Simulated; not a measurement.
# GeH₄+ (doublet): trial inputs and their diagnosis at distance Ge1–H3 = 2.905 Å

3 inputs are run for GeH₄+ (doublet) as typed; the log has to tell whether the result can be used and what must change.

Program: an electronic-structure code, Gaussian basis. Level of theory: the settings change from run to run. These are calculated values, not measurements.

18 further runs of the same task are left out: 14 that didn't finish, 4 set aside as unsound or not needed.

### Step 1. What is computed

The geometry derives from a PBE0/def2-TZVP stationary point (not a proven minimum). One bond is set to the value named and the two fragments are kept rigid. No spin-orbit coupling is included. The filled d shell of Ge may be among the frozen orbitals whatever the setting's name suggests; the logs give the count.

5 atoms, charge 1, spin multiplicity 2.

Atoms are counted from 1 here; the program's logs count them from 0.

Bond lengths: Ge1–H2 1.565 Å, Ge1–H4 1.565 Å, Ge1–H5 1.565 Å. Angles: H2–Ge1–H4 97.5°, H2–Ge1–H5 137.7°, H4–Ge1–H5 97.5°.

### Step 2. Attempt 1

File in.yaml:

```yaml
crystal:
  periodic: [false, false, false]
  atoms:
    - {symbol: Ge, position_ang: [0.006411, 0.011585, -0.011612]}
    - {symbol: H, position_ang: [0.567714, 1.045510, 1.020979]}
    - {symbol: H, position_ang: [-1.051152, -1.899334, 1.903844]}
    - {symbol: H, position_ang: [-0.552813, 1.042402, -1.048430]}
    - {symbol: H, position_ang: [0.574194, -1.023468, -1.039520]}
basis:
  gaussian: {orbitals: 6-31G}
total_charge: 1
magnetization: {spin_polarized: false, initial_magnetization: 1}
correlation: {method: sc_nevpt2, electrons: valence}
accuracy: high
scf: {lower_state_search: light}
output: {forces: true}
```

On the command line:

```sh
$ dft run in.yaml --threads 1 --pin off --events-out ev --progress --plain --max-ram 2393MiB
```

What it wrote:

```text
Error: this correlation method needs an active space: name one as the reference
```

Run time: 0.03 s. Hardware: 1 thread of Arm Neoverse V2, shared host.

Diagnosis: The run was refused. This method needs an active space and has none. Fix: add an active_space block.

### Step 3. Attempt 2

File in.yaml:

```yaml
crystal:
  periodic: [false, false, false]
  atoms:
    - {symbol: Ge, position_ang: [0.006411, 0.011585, -0.011612]}
    - {symbol: H, position_ang: [0.567714, 1.045510, 1.020979]}
    - {symbol: H, position_ang: [-1.051152, -1.899334, 1.903844]}
    - {symbol: H, position_ang: [-0.552813, 1.042402, -1.048430]}
    - {symbol: H, position_ang: [0.574194, -1.023468, -1.039520]}
basis:
  gaussian: {orbitals: 6-31G}
total_charge: 1
magnetization: {spin_polarized: false, initial_magnetization: 1}
correlation: {method: fic_mrcisd_q, electrons: outside_noble_gas, active_space: {window: {electrons: 3, orbitals: 3}, states: [{multiplicity: 2, weights: [1, 1]}], root: 2}}
```

Same command.

What it wrote:

```text
Error: the active space averages no state 2, counted from zero
```

Wall time 0.03 s (1 thread of Arm Neoverse V2, shared host).

What is wrong: The run was refused. The root asked for lies beyond the states averaged. Cure: average more states or name a lower root.

### Step 4. Attempt 3

File in.yaml:

```yaml
crystal:
  periodic: [false, false, false]
  atoms:
    - {symbol: Ge, position_ang: [0.006411, 0.011585, -0.011612]}
    - {symbol: H, position_ang: [0.567714, 1.045510, 1.020979]}
    - {symbol: H, position_ang: [-1.051152, -1.899334, 1.903844]}
    - {symbol: H, position_ang: [-0.552813, 1.042402, -1.048430]}
    - {symbol: H, position_ang: [0.574194, -1.023468, -1.039520]}
basis:
  gaussian: {orbitals: def2-mTZVP}
total_charge: 1
magnetization: {spin_polarized: false, initial_magnetization: 2}
hamiltonian: {xc: {name: r2SCAN}}
correlation: {method: ccsd_t, electrons: valence, diis_vectors: 2}
output: {forces: true}
```

Same command.

What it wrote:

```text
Error: a molecule whose nuclei and cores have a total charge of 36 cannot have a net charge of 1 together with 2 unpaired electrons
```

It took 0.03 s on 1 thread of Arm Neoverse V2, shared host.

What is wrong: The run was refused. The number of unpaired electrons doesn't fit the electron count. Cure: make charge and initial_magnetization agree.

### Step 5. Summary

```
attempt                level    ended                                                            cause    time
      1    'sc_nevpt2'/6-31G  refused                   this method needs an active space and has none  0.03 s
      2  MRCISD+Q(3,3)/6-31G  refused               the root asked for lies beyond the states averaged  0.03 s
      3   CCSD(T)/def2-mTZVP  refused  the number of unpaired electrons doesn't fit the electron count  0.03 s
```

3 refused.
